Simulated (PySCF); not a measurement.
**C2H10BPSi: a tour of settings**

Which settings matter for C2H10BPSi (`CB(C)P[SiH3]`), and how do bad ones show?

The runs use PySCF 2.14.0, with density-fitted response routines of our own; the level of theory stands in each step. All values are computed, except where a source is named. Atoms are numbered from 0 throughout.

## Step 1: The starting structure

15 atoms, charge 0, multiplicity 1; geometry from: GFN2-xTB.

Bonds of the start (Å): C0–B1 1.58, B1–C2 1.58, B1–P3 1.87, P3–Si4 2.22, C0–H5 1.09, C0–H6 1.09, C0–H7 1.09, C2–H8 1.09, C2–H9 1.09, C2–H10 1.09, P3–H11 1.38, Si4–H12 1.46, Si4–H13 1.46, Si4–H14 1.47.

## Step 2: Indirect couplings: PBE0/3-21G

What the job is given:

```
{"job": {"kind": "j", "xc": "PBE0", "basis": "3-21G"}, "charge": 0, "multiplicity": 1}
C     -0.609531     0.180411    -1.662686
B     -0.666921     0.361697    -0.095488
C     -1.977590    -0.008554     0.705203
P      0.792659     1.130474     0.790981
Si     2.401245    -0.363166     0.444177
H     -1.427932     0.714576    -2.145805
H     -0.738038    -0.868018    -1.932972
H      0.319427     0.524599    -2.114711
H     -2.334219     0.845779     1.281782
H     -2.796949    -0.348103     0.074929
H     -1.779960    -0.794223     1.435697
H      0.489648     0.793630     2.098253
H      3.500278     0.025153     1.327021
H      2.794776    -0.259782    -0.960177
H      2.028693    -1.753829     0.731886
```

Method: PBE0/3-21G indirect spin-spin coupling, non-relativistic, gas phase.

The run is started by

```bash
> OMP_NUM_THREADS=1 python probes_run.py task.json out
```

One launch serves the whole session: the jobs run in the order shown.

Standard output:

```text
coarse grid: 12712 points
cycle   1  E = -733.6068167892  dE = -2.833e-01  |g| = 3.784e-01  |ddm| = 3.348e+00
cycle   2  E = -733.6073173075  dE = -5.005e-04  |g| = 3.773e-01  |ddm| = 9.331e-01
cycle   3  E = -733.6472204006  dE = -3.990e-02  |g| = 1.855e-02  |ddm| = 4.881e-01
cycle   4  E = -733.6472878662  dE = -6.747e-05  |g| = 1.308e-02  |ddm| = 6.393e-02
cycle   5  E = -733.6473521366  dE = -6.427e-05  |g| = 8.701e-04  |ddm| = 2.329e-02
cycle   6  E = -733.6473524426  dE = -3.060e-07  |g| = 2.196e-04  |ddm| = 2.779e-03
final grid: 111200 points
cycle   7  E = -733.6767498111  dE = -1.211e-05  |g| = 5.826e-03  |ddm| = 1.649e-02
cycle   8  E = -733.6767473769  dE =  2.434e-06  |g| = 6.528e-03  |ddm| = 1.444e-02
cycle   9  E = -733.6767592794  dE = -1.190e-05  |g| = 2.556e-04  |ddm| = 8.391e-03
cycle  10  E = -733.6767593044  dE = -2.505e-08  |g| = 7.202e-05  |ddm| = 6.341e-04
cycle  11  E = -733.6767593062  dE = -1.773e-09  |g| = 1.406e-05  |ddm| = 1.248e-04
cycle  12  E = -733.6767593063  dE = -6.980e-11  |g| = 2.262e-06  |ddm| = 2.767e-05
converged SCF energy = -733.6767593063

Indirect spin-spin couplings (Hz)
  i      j    bonds     total        FC       PSO       DSO        SD
  0 C    1 B    1     39.693    40.644    -1.335     0.222     0.161
  0 C    2 C    2      0.784     0.913    -0.128    -0.001         -
  0 C    3 P    2     11.814    12.546    -0.623     0.007    -0.117
  0 C    4 Si   3     -0.318    -0.359     0.032    -0.005     0.014
  0 C    5 H    1     93.766    91.561     1.503     0.702         -
  0 C    6 H    1     90.948    88.671     1.559     0.718         -
  0 C    7 H    1     94.565    92.419     1.422     0.724         -
  0 C    8 H    3      1.542     1.697     0.091    -0.246         -
  0 C    9 H    3      3.665     3.632    -0.040     0.073         -
  0 C   10 H    3      0.879     1.020     0.090    -0.230         -
  0 C   11 H    3      5.539     5.856     0.030    -0.347         -
  0 C   12 H    4     -0.289    -0.055     0.035    -0.269         -
  0 C   13 H    4      0.234     0.124    -0.035     0.145         -
  1 B    2 C    1     39.254    40.175    -1.297     0.219     0.157
  1 B    3 P    1     24.661    34.337   -10.407     0.261     0.470
  1 B    4 Si   2     -0.310    -0.322    -0.032    -0.011     0.055
  1 B    5 H    2     -2.372    -2.300    -0.093    -0.105     0.125
  1 B    6 H    2     -1.632    -1.627    -0.066    -0.085     0.147
  1 B    7 H    2     -4.666    -4.210    -0.381    -0.131     0.056
  1 B    8 H    2     -2.249    -2.169    -0.122    -0.092     0.134
  1 B    9 H    2     -4.063    -3.603    -0.324    -0.179     0.043
  1 B   10 H    2     -2.578    -2.538    -0.099    -0.087     0.145
  1 B   11 H    2     -3.457    -2.816    -0.593    -0.027    -0.022
  1 B   12 H    3      3.726     4.138     0.010    -0.428     0.007
  1 B   13 H    3     -0.196    -0.071    -0.112     0.007    -0.019
  1 B   14 H    3      1.383     1.271    -0.023     0.123     0.012
  2 C    3 P    2     -3.563    -2.424    -0.933     0.002    -0.208
  2 C    4 Si   3     -0.536    -0.532    -0.055     0.021     0.030
  2 C    5 H    3      1.126     1.145    -0.009    -0.010         -
  2 C    6 H    3      0.330     0.361    -0.004    -0.027         -
  2 C    7 H    3      5.628     5.843     0.119    -0.334         -
  2 C    8 H    1     90.760    88.515     1.544     0.701         -
  2 C    9 H    1     96.889    94.812     1.405     0.672         -
  2 C   10 H    1     91.146    88.883     1.557     0.706         -
  2 C   11 H    3      3.423     3.310    -0.062     0.175         -
  2 C   12 H    4      0.223     0.393     0.047    -0.217         -
  2 C   13 H    4     -0.179    -0.063     0.053    -0.169         -
  2 C   14 H    4     -0.204    -0.224     0.011     0.009         -
  3 P    4 Si   1     16.996    17.396     5.502    -0.071    -5.832
  3 P    5 H    3      0.109     0.306     0.097    -0.310     0.016
  3 P    6 H    3     18.103    18.412    -0.012    -0.327     0.029
  3 P    7 H    3      7.376     7.581    -0.190     0.182    -0.196
  3 P    8 H    3      9.704    10.348    -0.488     0.044    -0.199
  3 P    9 H    3      8.117     8.504    -0.016    -0.460     0.089
  3 P   10 H    3      1.501     2.405    -0.662    -0.032    -0.210
  3 P   11 H    1    131.770   124.645     6.222     0.796     0.108
  3 P   12 H    2     16.285    16.406     0.179    -0.209    -0.092
  3 P   13 H    2     15.835    15.896     0.196    -0.222    -0.036
  3 P   14 H    2     -3.942    -3.416     0.059    -0.358    -0.227
  4 Si   5 H    4     -1.732    -1.851    -0.079     0.173     0.025
  4 Si   6 H    4     -0.706    -0.724    -0.024    -0.001     0.044
  4 Si   8 H    4     -1.198    -1.257    -0.067     0.156    -0.030
  4 Si  10 H    4     -0.926    -0.950    -0.014     0.010     0.028
  4 Si  11 H    2      3.322     3.213     0.071     0.057    -0.020
  4 Si  12 H    1   -123.743  -123.805     0.525    -0.242    -0.222
  4 Si  13 H    1   -123.234  -123.272     0.518    -0.256    -0.224
  4 Si  14 H    1   -122.047  -122.082     0.502    -0.247    -0.220
  5 H    6 H    2    -17.894   -16.836     1.151    -2.209         -
  5 H    7 H    2    -13.646   -12.448     1.099    -2.297         -
  5 H    8 H    4      0.151     0.437     0.175    -0.461         -
  5 H    9 H    4      0.195    -0.231    -0.317     0.743         -
  5 H   10 H    4      0.780     1.537     0.528    -1.286         -
  5 H   11 H    4     -1.614    -0.623     0.366    -1.357         -
  5 H   12 H    5     -0.736     0.118     0.278    -1.132         -
  5 H   14 H    5     -0.482     0.038     0.321    -0.841         -
  6 H    7 H    2    -13.863   -12.718     1.107    -2.253         -
  6 H    8 H    4      0.587     1.383     0.552    -1.348         -
  6 H   10 H    4      0.554     0.769     0.125    -0.340         -
  6 H   11 H    4      0.723     1.567     0.300    -1.144         -
  6 H   12 H    5     -0.368     0.514     0.162    -1.043         -
  6 H   13 H    5      0.235    -0.042    -0.076     0.353         -
  7 H    8 H    4     -0.339     0.446     0.505    -1.290         -
  7 H    9 H    4     -0.638     0.124     0.545    -1.307         -
  7 H   10 H    4     -0.800     0.006     0.519    -1.324         -
  7 H   11 H    4     -1.113     0.258     0.271    -1.642         -
  7 H   12 H    5     -0.807    -0.011     0.052    -0.848         -
  7 H   13 H    5      1.378     0.082    -0.496     1.793         -
  7 H   14 H    5     -0.188     0.013    -0.013    -0.188         -
  8 H    9 H    2    -13.754   -12.457     1.116    -2.413         -
  8 H   10 H    2    -17.848   -16.859     1.174    -2.162         -
  8 H   11 H    4      0.645    -0.028    -0.269     0.941         -
  8 H   12 H    5     -0.420     0.196     0.176    -0.793         -
  8 H   13 H    5     -0.708    -0.060     0.251    -0.899         -
  8 H   14 H    5     -0.421    -0.074     0.218    -0.565         -
  9 H   10 H    2    -13.938   -12.679     1.116    -2.376         -
  9 H   11 H    4     -0.228     0.375     0.447    -1.051         -
  9 H   12 H    5     -0.286     0.437     0.251    -0.975         -
  9 H   13 H    5     -0.465    -0.037     0.228    -0.656         -
 10 H   11 H    4      0.742    -0.176    -0.365     1.284         -
 10 H   12 H    5     -0.657    -0.149     0.058    -0.566         -
 10 H   13 H    5     -0.583    -0.064     0.119    -0.639         -
 10 H   14 H    5      0.609     0.158    -0.199     0.650         -
 11 H   12 H    3      0.243     0.319    -0.035    -0.040         -
 11 H   13 H    3      8.105    10.036     0.233    -2.165         -
 11 H   14 H    3      1.765     1.837    -0.051    -0.021         -
 12 H   13 H    2     -5.743    -3.895     0.188    -2.037         -
 12 H   14 H    2     -0.863     0.836     0.169    -1.868         -
 13 H   14 H    2     -2.265    -0.601     0.148    -1.811         -
```

Wall time 20 s (1 thread of Arm Neoverse N1, shared host).

This basis has no tight s functions, so the Fermi-contact terms are rough.

Couplings of 1 Hz or more, nine at most for each number of bonds, with means over like pairs (isotopes 11B, 13C, 1H, 31P, 29Si):

```csv
pair,bonds,J (Hz),Fermi contact (Hz)
P3–H11,1,131.8,124.6
Si4–H12,1,-123.0,-123.1
C0–H5,1,93.0,90.8
C0–B1,1,39.5,40.4
B1–P3,1,24.7,34.3
P3–Si4,1,17.0,17.4
H5–H6,2,-15.2,-14.0
P3–H12,2,9.4,9.6
C0–P3,2,4.1,5.1
B1–H11,2,-3.5,-2.8
Si4–H11,2,3.3,3.2
H12–H13,2,-3.0,-1.2
B1–H5,2,-2.9,-2.7
P3–H5,3,7.5,7.9
C0–H11,3,4.5,4.6
H11–H12,3,3.4,4.1
C0–H8,3,2.2,2.3
B1–H12,3,1.6,1.8
```

The spin-dipole term was solved for some atoms only; pairs without it lack that part.

Quadrupole couplings from the field gradients of the same density:

```csv
atom,isotope,eQq/h (MHz),η
B1,11B,3.863,0.26
```

## Step 3: NMR shieldings: PBE0/pcSseg-1

Settings changed since step 2:

```diff
@@ -1,2 +1,2 @@
-{"job": {"kind": "j", "xc": "PBE0", "basis": "3-21G"}, "charge": 0, "multiplicity": 1}
+{"job": {"kind": "nmr", "xc": "PBE0", "basis": "pcSseg-1", "pop": true, "scf": {"aux": "def2-qzvpp-jkfit"}}, "charge": 0, "multiplicity": 1}
 C     -0.609531     0.180411    -1.662686
```

Level: GIAO PBE0/pcSseg-1 NMR shielding, non-relativistic, gas phase.

Standard output:

```text
final grid: 111200 points
cycle   1  E = -737.4583343024  dE =  1.334e-01  |g| = 4.205e-01  |ddm| = 3.276e+00
cycle   2  E = -737.4479169433  dE =  1.042e-02  |g| = 4.605e-01  |ddm| = 8.428e-01
cycle   3  E = -737.5064222293  dE = -5.851e-02  |g| = 3.681e-02  |ddm| = 4.923e-01
cycle   4  E = -737.5067664400  dE = -3.442e-04  |g| = 2.094e-02  |ddm| = 8.638e-02
cycle   5  E = -737.5069062889  dE = -1.398e-04  |g| = 1.807e-03  |ddm| = 2.971e-02
cycle   6  E = -737.5069069651  dE = -6.762e-07  |g| = 5.764e-04  |ddm| = 3.186e-03
cycle   7  E = -737.5069070598  dE = -9.473e-08  |g| = 9.722e-05  |ddm| = 8.621e-04
cycle   8  E = -737.5069070627  dE = -2.925e-09  |g| = 2.322e-05  |ddm| = 1.876e-04
cycle   9  E = -737.5069070629  dE = -1.705e-10  |g| = 7.031e-06  |ddm| = 4.718e-05
converged SCF energy = -737.5069070629

GIAO shielding tensors (ppm)
atom      isotropic    diamagn.    paramagn.     s11        s22        s33       span
  0 C      169.994     252.527     -82.532    147.323    179.784    182.877     35.554
  1 B        4.731     192.791    -188.060    -70.898    -39.953    125.043    195.941
  2 C      168.871     252.229     -83.357    147.533    172.441    186.640     39.107
  3 P      537.076     970.573    -433.497    442.334    502.911    665.984    223.650
  4 Si     436.799     880.075    -443.276    412.106    430.613    467.679     55.573
  5 H       30.648      30.189       0.459     26.635     28.655     36.654     10.019
  6 H       30.876      31.391      -0.515     27.515     29.078     36.036      8.521
  7 H       30.277      32.291      -2.014     25.906     31.106     33.820      7.914
  8 H       30.366      30.270       0.097     26.224     29.658     35.217      8.993
  9 H       30.513      30.919      -0.406     26.457     29.342     35.740      9.282
 10 H       30.576      31.328      -0.753     26.623     29.827     35.276      8.653
 11 H       29.712      32.634      -2.922     24.678     27.924     36.534     11.856
 12 H       27.597      28.727      -1.130     23.978     25.236     33.579      9.601
 13 H       27.499      29.592      -2.093     24.179     25.947     32.370      8.191
 14 H       27.662      29.509      -1.848     23.671     26.037     33.277      9.606
```

Wall time 39 s (1 thread of Arm Neoverse N1, shared host); peak memory 0.81 GiB.

The references, computed at this level on geometries of the same kind, shield at (ppm): 1H TMS 31.72, 13C TMS 186.9, 29Si TMS 349.2, 31P H3PO4 318.4, 11B BF3·OEt2 100.1. Their shielding less the atom's gives the shift. The references are single molecules in the gas phase, so shifts against H2O, NH3, PH3, H3PO4 or CFCl3 are not on the usual liquid scales and can be off by tens of ppm. Atoms listed in one row are averaged.

```csv
atoms,environment,σ (ppm),δ (ppm),δ scaled to CDCl3
"C0, C2",methyl carbon bonded to B,169.4,17.5,15.2
"H12, H13, H14",hydrogen on a silicon bonded to P,27.59,4.13,–
H11,"hydrogen on a phosphorus bonded to B, Si",29.71,2.00,–
"H5, H6, H7, H8, H9, H10",hydrogen on a methyl carbon bonded to B,30.54,1.17,1.21
B1,"boron bonded to 2 C, P",4.7,95.3,–
P3,"phosphorus bonded to B, Si, H",537.1,-218.7,–
Si4,"silicon bonded to P, 3 H",436.8,-87.6,–
```

The scaled column applies a straight-line fit of computed shieldings to shifts measured in CDCl3 (root-mean-square error 0.16 ppm for H, 1.9 ppm for C).

Charges from the same density, by scheme (e):

```csv
atoms,Mulliken,IAO,Hirshfeld,ESP fit
"C0, C2",-0.49,-0.57,-0.20,-0.79
B1,0.21,0.12,0.14,0.76
P3,-0.26,-0.02,-0.04,-0.50
Si4,0.34,0.44,0.27,0.36
```

Mayer bond orders: C0–B1 1.06, B1–C2 1.05, B1–P3 1.12, P3–Si4 0.95.

The fields below are evaluated on a grid from the run's orbitals.

Frontier orbitals at PBE0/pcSseg-1, with the share of their density that lies nearest to each atom:

```csv
orbital,energy (eV),lies on
HOMO,-7.14,"P3 62 %; B1 12 %; H11, H14 about 7 % each"
LUMO,-1.05,B1 51 %; P3 10 %; Si4 7 %
```

ELF in a plane through or near 6 of the atoms.

Ten even steps from ' ' (0.00) to '@' (1.00):
```
                                                        
                                                        
                                                        
                    ..++**++                            
                    **@@@@@@::    ::****::              
        ::==--      ##@@@@@@--  ..##@@@@##..            
      ++@@@@@@**....==@@@@@@..  ::%%@@@@%%..            
      @@@@@@@@@@====++++++++--..==##@@@@++              
      @@@@@@@@@@++##%%--..++##++####**++..              
      ##@@@@@@**..**@@**==%%++  --##==::..              
      ..==++++--..==##**++##--  ::--..                  
          ..==%%%%**::..  ..##@@%%==..                  
          ::%%@@@@%%..    --******##%%--                
          --@@@@@@@@..  **@@@@==##@@@@@@--              
          ..##@@@@++  ..@@@@@@####@@@@@@==              
            ..====      @@@@@@++==%%@@##                
                        ::**==..  ....                  
                                                        
                                                        
                                                        
```
The map spans 12.5 Å across and 9.4 Å up, centred on the molecule. Atoms in the plane (x, y in Å): B1 (0.7, 0.0), H5 (1.8, -1.9), H7 (0.0, -2.1), H8 (2.2, 1.6), H11 (-0.7, 2.0), H12 (-3.6, 0.8).

log10 of the density (e/Å³) in the same plane.

Ten even steps from ' ' (-4.0) to '@' (0.2):
```
                                                        
                        ..                              
                  ..::------::..........                
            ......----==++==--::::------::..            
      ..::::------==++**####++====++++++==--..          
    ..::--========++**%%@@%%**++++######++==::..        
  ..::==++**********##%%@@%%##**##%%@@%%##++--..        
  ..--++**%%%%######%%%%@@%%####%%@@@@%%##++--::        
  ..--++##%%@@%%%%%%%%@@@@@@%%%%%%@@%%%%**++--::        
  ..--++**##%%%%%%%%@@@@@@@@@@@@%%%%##**++==--..        
  ..::==++**##%%%%%%%%%%%%%%@@@@%%%%##++++==::..        
    ..--==++**##%%####****##%%@@@@%%**++==::..          
    ..::--++**##%%##**++**##@@@@@@%%##**==::..          
      ::--==**####**++++**%%@@@@@@@@@@**==::            
      ..::--==++**++==++##%%@@@@@@@@%%**==::            
        ..::--======--==**##%%######**++--..            
          ....::::::::--==++++++++++==--::              
                      ..::----------::..                
                          ..........                    
                                                        
```
The map spans 12.5 Å across and 9.4 Å up, centred on the molecule. Atoms in the plane (x, y in Å): B1 (0.7, 0.0), H5 (1.8, -1.9), H7 (0.0, -2.1), H8 (2.2, 1.6), H11 (-0.7, 2.0), H12 (-3.6, 0.8).

On the surface of density 0.002 e/bohr³ the electrostatic potential runs from -0.93 V near P3 to 0.92 V near H14.

(Part 1 of 2 ends here.)
